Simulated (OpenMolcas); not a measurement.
# A workflow on F

Wanted: a series of 9 runs (UHF/def2-TZVPP, CASSCF(7,4)/def2-TZVPP, CASPT2(7,4)/def2-TZVPP, CASPT2[IPEA 0](7,4)/def2-TZVPP, SC-NEVPT2(7,4)/def2-TZVPP, PC-NEVPT2(7,4)/def2-TZVPP, MC-PDFT[tPBE](7,4)/def2-TZVPP, MC-PDFT[ftPBE](7,4)/def2-TZVPP, and more) of F. 

Program for the calculation: OpenMolcas 26.06.

36 further runs of the same task are left out: 36 set aside as unsound or not needed.

### 1 The energy at UHF/def2-TZVPP (run 1)

The input, step1.inp:

```
&GATEWAY
BasLib
$CurrDir
Coord
1
angstrom
F        0.000000       0.000000       0.000000
Basis
def2-TZVPP
Group
NoSym
&SEWARD
&SCF
UHF
Spin
2
PrOrbitals
1 2
```

The basis set def2-TZVPP is read from a file made from the Basis Set Exchange's data (not shown).

Started as:

```console
$ export MOLCAS_MEM=1860
$ pymolcas step1.inp > step1.log
```

Standard output:

```text
--- Start Module: gateway ---

                                              &GATEWAY

                       available to each process: 1.9 GB of memory, 1 thread

 Basis Set     1 Label: F.DEF2-TZVPP
 Basis set is read from library:.
 basistype.tbl is not found

++    Symmetry information:
      ---------------------

                    Character Table for C1

                             E
                    a        1  x, y, xy, Rz, z, xz, Ry, yz, Rx, I
--

++    Basis set information:
      ----------------------

      Basis set label: F.DEF2-TZVPP.........

      Electronic valence basis set:
      ------------------
      Associated Effective Charge   9.000000 au
      Associated Actual Charge      9.000000 au
      Nuclear Model: Point charge

      Shell  nPrim  nBasis  Cartesian Spherical Contaminant
         s      11       5        X
         p       6       3        X
         d       2       2                 X
         f       1       1                 X
--

++    Molecular structure info:
      -------------------------

                    ************************************************
                    **** Cartesian Coordinates / bohr, angstrom ****
                    ************************************************

     Center  Label                x              y              z                     x              y              z
        1      F1               0.000000       0.000000       0.000000              0.000000       0.000000       0.000000
--

            Nuclear Potential Energy              0.00000000 au

--- Stop Module: gateway /rc=_RC_ALL_IS_WELL_ ---

--- Start Module: seward ---

                                              &SEWARD

                       available to each process: 1.9 GB of memory, 1 thread

               SEWARD will generate:
                  Multipole Moment integrals up to order  2
                  Kinetic Energy integrals
                  Nuclear Attraction integrals (point charge)
                  One-Electron Hamiltonian integrals
                  Velocity integrals
                  Orbital angular momentum around (  0.0000   0.0000   0.0000 )
                  Velocity quadrupole around (  0.0000   0.0000   0.0000 )
                  Two-Electron Repulsion integrals

                   Integrals are discarded if absolute value <: 1.00E-14
                   Integral cutoff threshold is set to       <: 1.00E-16

            Nuclear Potential Energy              0.00000000 au

      Basis set specifications :
      Symmetry species         a
      Basis functions           31

--- Stop Module: seward /rc=_RC_ALL_IS_WELL_ ---

--- Start Module: scf ---

                                                &SCF

                       available to each process: 1.9 GB of memory, 1 thread

++    Input section:
      --------------

      Header of the integral files:

      Cartesian coordinates in angstrom:
      -----------------------------------------------------
      No.  Label        X            Y            Z
      -----------------------------------------------------
       1   F1         0.00000000   0.00000000   0.00000000
      -----------------------------------------------------
      Nuclear repulsion energy =    0.00000000
--

++    Orbital specifications:
      -----------------------

      Symmetry species               1
                                     a
      Frozen orbitals                0
      Occupied orbitals alpha        5
      Occupied orbitals beta         4
      Secondary orbitals alpha      26
      Secondary orbitals beta       27
      Deleted orbitals               0
      Total number of orbitals      31
      Number of basis functions     31
--

      Molecular charge                           0.000

++    Optimization specifications:
      ----------------------------

      SCF Algorithm: Conventional USCF
      D(i)-D(i-1) density differences are used
      Number of density matrices in core                 5
      Maximum number of NDDO SCF iterations            400
      Maximum number of HF SCF iterations              400
      Threshold for SCF energy change             1.00E-09
      Threshold for density matrix                1.00E-04
      Threshold for Fock matrix                   1.50E-04
      Threshold for linear dependence             1.00E-09
      Threshold at which DIIS is turned on        1.50E-01
      Maximum depth in the DIIS procedure                5
      Maximum depth in the BFGS Hessian update          30
      Threshold at which QNR/C2DIIS is turned on  7.50E-02
      Threshold for Norm(delta) (QNR/C2DIIS)      1.00E-03
      All orbitals punched on: UHFORB
--

      Input vectors read from INPORB
      Orbital file label: *Guess orbitals

++ Convergence information
                               UHF SCF        iterations: Energy and convergence statistics

Iter     Tot. SCF        One-elec.       Two-elec.     Energy      Max Dij or  Max Fij      DNorm      TNorm      AccCon     Time
         Energy          Energy          Energy        Change      Delta Norm                                                in Sec.
   1   -99.399607857  -139.106714307    39.707106450   0.00E+00    7.44E-02*   1.47E-01*    3.01E+00   5.14E+01   None         0.
   2   -99.410998283  -139.255172930    39.844174647  -1.14E-02*   2.12E-02*   1.72E-02*    1.89E-01   5.15E+01   EDIIS        0.
   3   -99.411671049  -139.245272603    39.833601554  -6.73E-04*   4.46E-03*   9.18E-03*    4.07E-02   5.15E+01   c2DIIS       0.
   4   -99.411785473  -139.260620461    39.848834988  -1.14E-04*   3.95E-03*   1.55E-03*    9.08E-03   5.15E+01   QNRc2DIIS    0.
   5   -99.411794825  -139.251738203    39.839943377  -9.35E-06*   4.30E-03*   7.72E-04*    4.69E-03   5.15E+01   QNRc2DIIS    0.
   6   -99.411798450  -139.254660308    39.842861858  -3.62E-06*   2.53E-04    2.09E-04*    5.06E-03   5.15E+01   QNRc2DIIS    0.
   7   -99.411798494  -139.254081356    39.842282862  -4.42E-08*   1.51E-04    4.46E-05     3.24E-04   5.15E+01   QNRc2DIIS    0.
   8   -99.411798500  -139.254131902    39.842333401  -6.25E-09*   1.31E-05    6.36E-06     1.81E-04   5.15E+01   QNRc2DIIS    0.
   9   -99.411798500  -139.254141516    39.842343016  -7.00E-11    3.85E-07    4.23E-07     1.78E-05   5.15E+01   QNRc2DIIS    0.

       Convergence after   9 Iterations
--

 *****************************************************************************************************************************
 *                                             SCF/KS-DFT Program, Final results                                             *
 *                                                       Final Results                                                       *
 *****************************************************************************************************************************

::    Total SCF energy                                -99.4117985004
      One-electron energy                            -139.2541415165
      Two-electron energy                              39.8423430161
      Nuclear repulsion energy                          0.0000000000
      Kinetic energy (interpolated)                    99.4154525069
      Virial theorem                                    0.9999632451
      Total spin, S(S+1)                                0.7536781418
      Total spin, S                                     0.5018373829
      Max non-diagonal density matrix element           0.0000002439
      Max non-diagonal Fock matrix element              0.0000000346

      All orbitals with orbital energies smaller than  E(LUMO)+0.5 are printed

++    Molecular orbitals:
      -------------------

      Title: UHF orbitals (alpha)

      Molecular orbitals for symmetry species 1: a

      Basis set list:
        1 F1     1s                  9 F1     2py                17 F1     3d1-               25 F1     4f3-
        2 F1     1s                 10 F1     2py                18 F1     3d1-               26 F1     4f2-
        3 F1     1s                 11 F1     2py                19 F1     3d0                27 F1     4f1-
        4 F1     1s                 12 F1     2pz                20 F1     3d0                28 F1     4f0
        5 F1     1s                 13 F1     2pz                21 F1     3d1+               29 F1     4f1+
        6 F1     2px                14 F1     2pz                22 F1     3d1+               30 F1     4f2+
        7 F1     2px                15 F1     3d2-               23 F1     3d2+               31 F1     4f3+
        8 F1     2px                16 F1     3d2-               24 F1     3d2+

  Index Energy  Occupation Coefficients ...

    1  -26.4054    1.0000          1 F1     1s     ( 0.425),     2 F1     1s     ( 0.651),

    2   -1.6705    1.0000          3 F1     1s     ( 0.392),     4 F1     1s     ( 0.550),

    3   -0.8434    1.0000         12 F1     2pz    ( 0.478),    13 F1     2pz    ( 0.409),

    4   -0.7302    1.0000          9 F1     2py    ( 0.459),    10 F1     2py    ( 0.391),

    5   -0.7302    1.0000          6 F1     2px    (-0.511),     7 F1     2px    (-0.435),

    6    0.6245    0.0000          4 F1     1s     (-1.861),     5 F1     1s     ( 2.013),

    7    0.6397    0.0000         13 F1     2pz    (-0.572),    14 F1     2pz    ( 1.127),

    8    0.6781    0.0000          7 F1     2px    (-0.653),     8 F1     2px    ( 1.235),

    9    0.6781    0.0000         10 F1     2py    (-0.587),    11 F1     2py    ( 1.110),

--

      All orbitals with orbital energies smaller than  E(LUMO)+0.5 are printed

++    Molecular orbitals:
      -------------------

      Title: UHF orbitals (beta)

      Molecular orbitals for symmetry species 1: a

      Basis set list:
        1 F1     1s                  9 F1     2py                17 F1     3d1-               25 F1     4f3-
        2 F1     1s                 10 F1     2py                18 F1     3d1-               26 F1     4f2-
        3 F1     1s                 11 F1     2py                19 F1     3d0                27 F1     4f1-
        4 F1     1s                 12 F1     2pz                20 F1     3d0                28 F1     4f0
        5 F1     1s                 13 F1     2pz                21 F1     3d1+               29 F1     4f1+
        6 F1     2px                14 F1     2pz                22 F1     3d1+               30 F1     4f2+
        7 F1     2px                15 F1     3d2-               23 F1     3d2+               31 F1     4f3+
        8 F1     2px                16 F1     3d2-               24 F1     3d2+

  Index Energy  Occupation Coefficients ...

    1  -26.3569    1.0000          1 F1     1s     ( 0.426),     2 F1     1s     ( 0.652),

    2   -1.4756    1.0000          3 F1     1s     ( 0.374),     4 F1     1s     ( 0.532),

    3   -0.6787    1.0000          6 F1     2px    ( 0.507),     7 F1     2px    ( 0.435),     8 F1     2px    ( 0.264),

    4   -0.6787    1.0000          9 F1     2py    (-0.456),    10 F1     2py    (-0.391),    11 F1     2py    (-0.237),

    5    0.0583    0.0000         12 F1     2pz    ( 0.350),    13 F1     2pz    ( 0.277),    14 F1     2pz    ( 0.482),

--

++    Molecular charges:
      ------------------

      Mulliken charges per centre and basis function type
      ---------------------------------------------------

                            F1
                     alpha        beta
      1s           1.9996      1.9994
      2px          1.0000      1.0000
      2pz          0.9999      0.1925
      2py          1.0000      0.8075
      3d2+         0.0000      0.0000
      3d1+         0.0000      0.0000
      3d0          0.0002      0.0003
      3d1-         0.0002      0.0003
      3d2-         0.0000      0.0000
      4f3+         0.0000      0.0000
      4f2+         0.0000      0.0000
      4f1+         0.0000      0.0000
      4f0          0.0000      0.0000
      4f1-         0.0000      0.0000
      4f2-         0.0000      0.0000
      4f3-         0.0000      0.0000
      Total        5.0000      4.0000
      Total              9.0000

      Charge           -0.0000

      Total electronic charge=    9.000000

      Total            charge=   -0.000000
--

++    Molecular orbitals:
      -------------------

      Title: Natural orbitals

      Molecular orbitals for symmetry species 1: a

      Basis set list:
        1 F1     1s                  9 F1     2py                17 F1     3d1-               25 F1     4f3-
        2 F1     1s                 10 F1     2py                18 F1     3d1-               26 F1     4f2-
        3 F1     1s                 11 F1     2py                19 F1     3d0                27 F1     4f1-
        4 F1     1s                 12 F1     2pz                20 F1     3d0                28 F1     4f0
        5 F1     1s                 13 F1     2pz                21 F1     3d1+               29 F1     4f1+
        6 F1     2px                14 F1     2pz                22 F1     3d1+               30 F1     4f2+
        7 F1     2px                15 F1     3d2-               23 F1     3d2+               31 F1     4f3+
        8 F1     2px                16 F1     3d2-               24 F1     3d2+

  Index Energy  Occupation Coefficients ...

    1  -26.3611    2.0000          1 F1     1s     ( 0.429),     2 F1     1s     ( 0.659),

    2   -0.7041    1.9997          9 F1     2py    ( 0.454),    10 F1     2py    ( 0.388),

    3   -0.7041    1.9997          6 F1     2px    ( 0.505),     7 F1     2px    ( 0.432),

    4   -1.5905    1.9987          3 F1     1s     (-0.383),     4 F1     1s     (-0.541),

    5   -0.3570    1.0000         12 F1     2pz    ( 0.478),    13 F1     2pz    ( 0.409),

    6    2.3721    0.0013          5 F1     1s     ( 0.702),    18 F1     3d1-   (-0.476),    20 F1     3d0    (-0.496),

    7    1.4852    0.0003          8 F1     2px    (-1.001),

    8    1.4852    0.0003         11 F1     2py    ( 0.899),

    9    8.5616    0.0000          3 F1     1s     (-1.354),     4 F1     1s     ( 1.927),

   10    1.0260    0.0000          4 F1     1s     ( 1.847),     5 F1     1s     (-1.866),

   11    0.6814    0.0000         13 F1     2pz    (-0.572),    14 F1     2pz    ( 1.127),

   12    5.3778    0.0000          7 F1     2px    ( 1.041),     8 F1     2px    (-0.813),    29 F1     4f1+   (-0.578),

   13    2.2142    0.0000         18 F1     3d1-   (-0.617),    20 F1     3d0    ( 0.685),    24 F1     3d2+   ( 0.396),

   14    5.3654    0.0000         10 F1     2py    (-0.939),    11 F1     2py    ( 0.732),    28 F1     4f0    (-0.620),

   15    2.2142    0.0000         22 F1     3d1+   ( 0.901),

   16    2.2262    0.0000         24 F1     3d2+   ( 0.908),

   17    2.2262    0.0000         16 F1     3d2-   ( 0.903),

   18    3.5375    0.0000         12 F1     2pz    (-1.062),    13 F1     2pz    ( 1.421),

   19    4.6786    0.0000          6 F1     2px    (-0.926),     7 F1     2px    ( 1.221),

   20   35.4217    0.0000          1 F1     1s     ( 1.096),     2 F1     1s     (-1.048),     4 F1     1s     ( 0.753),

   21    4.6644    0.0000          9 F1     2py    ( 0.833),    10 F1     2py    (-1.099),

   22   25.9042    0.0000          3 F1     1s     ( 2.810),     4 F1     1s     (-3.216),

   23    7.2935    0.0000         27 F1     4f1-   ( 0.816),    28 F1     4f0    ( 0.466),

   24    7.3210    0.0000         26 F1     4f2-   ( 0.615),    29 F1     4f1+   (-0.623),    31 F1     4f3+   (-0.483),

   25    7.3210    0.0000         25 F1     4f3-   (-0.486),    27 F1     4f1-   (-0.493),    28 F1     4f0    ( 0.335),    30 F1     4f2+   (-0.639),

   26    7.3553    0.0000         25 F1     4f3-   (-0.462),    26 F1     4f2-   (-0.407),    31 F1     4f3+   (-0.720),

   27    7.3553    0.0000         25 F1     4f3-   (-0.720),    30 F1     4f2+   ( 0.409),    31 F1     4f3+   ( 0.462),

   28    8.7631    0.0000         21 F1     3d1+   (-1.041),    22 F1     3d1+   ( 0.521),

   29    8.7631    0.0000         17 F1     3d1-   ( 0.712),    19 F1     3d0    (-0.791),    20 F1     3d0    ( 0.396),    23 F1     3d2+   (-0.457),

   30    8.7956    0.0000         23 F1     3d2+   (-1.047),

   31    8.7956    0.0000         15 F1     3d2-   (-1.041),

--

++    Molecular properties:
      ---------------------

      Charge (e):
                      =   -0.0000
      Dipole Moment (debye):
      Origin of the operator (angstrom)=    0.0000    0.0000    0.0000
                   X=  5.7838E-16               Y= -6.6345E-18               Z=  5.9040E-17           Total=  5.8143E-16
      Quadrupole Moment (debye*angstrom):
      Origin of the operator (angstrom)=    0.0000    0.0000    0.0000
                  XX= -4.8774E+00              XY=  5.3238E-16              XZ= -3.2740E-16              YY= -4.7015E+00
                  YZ=  3.6012E-01              ZZ= -4.1398E+00
      In traceless form (debye*angstrom)
                  XX= -4.5668E-01              XY=  7.9857E-16              XZ= -4.9110E-16              YY= -1.9293E-01
                  YZ=  5.4017E-01              ZZ=  6.4962E-01
--

--- Stop Module: scf /rc=_RC_ALL_IS_WELL_ ---

.##################.
.# Happy landing! #.
.##################.

    Timing: Wall=1.23 User=0.98 System=0.24
```

Wall time 1.4 s (1 thread of Arm Neoverse V2, shared host); peak memory 0.37 GiB.

(Part 1 of 2 ends here.)
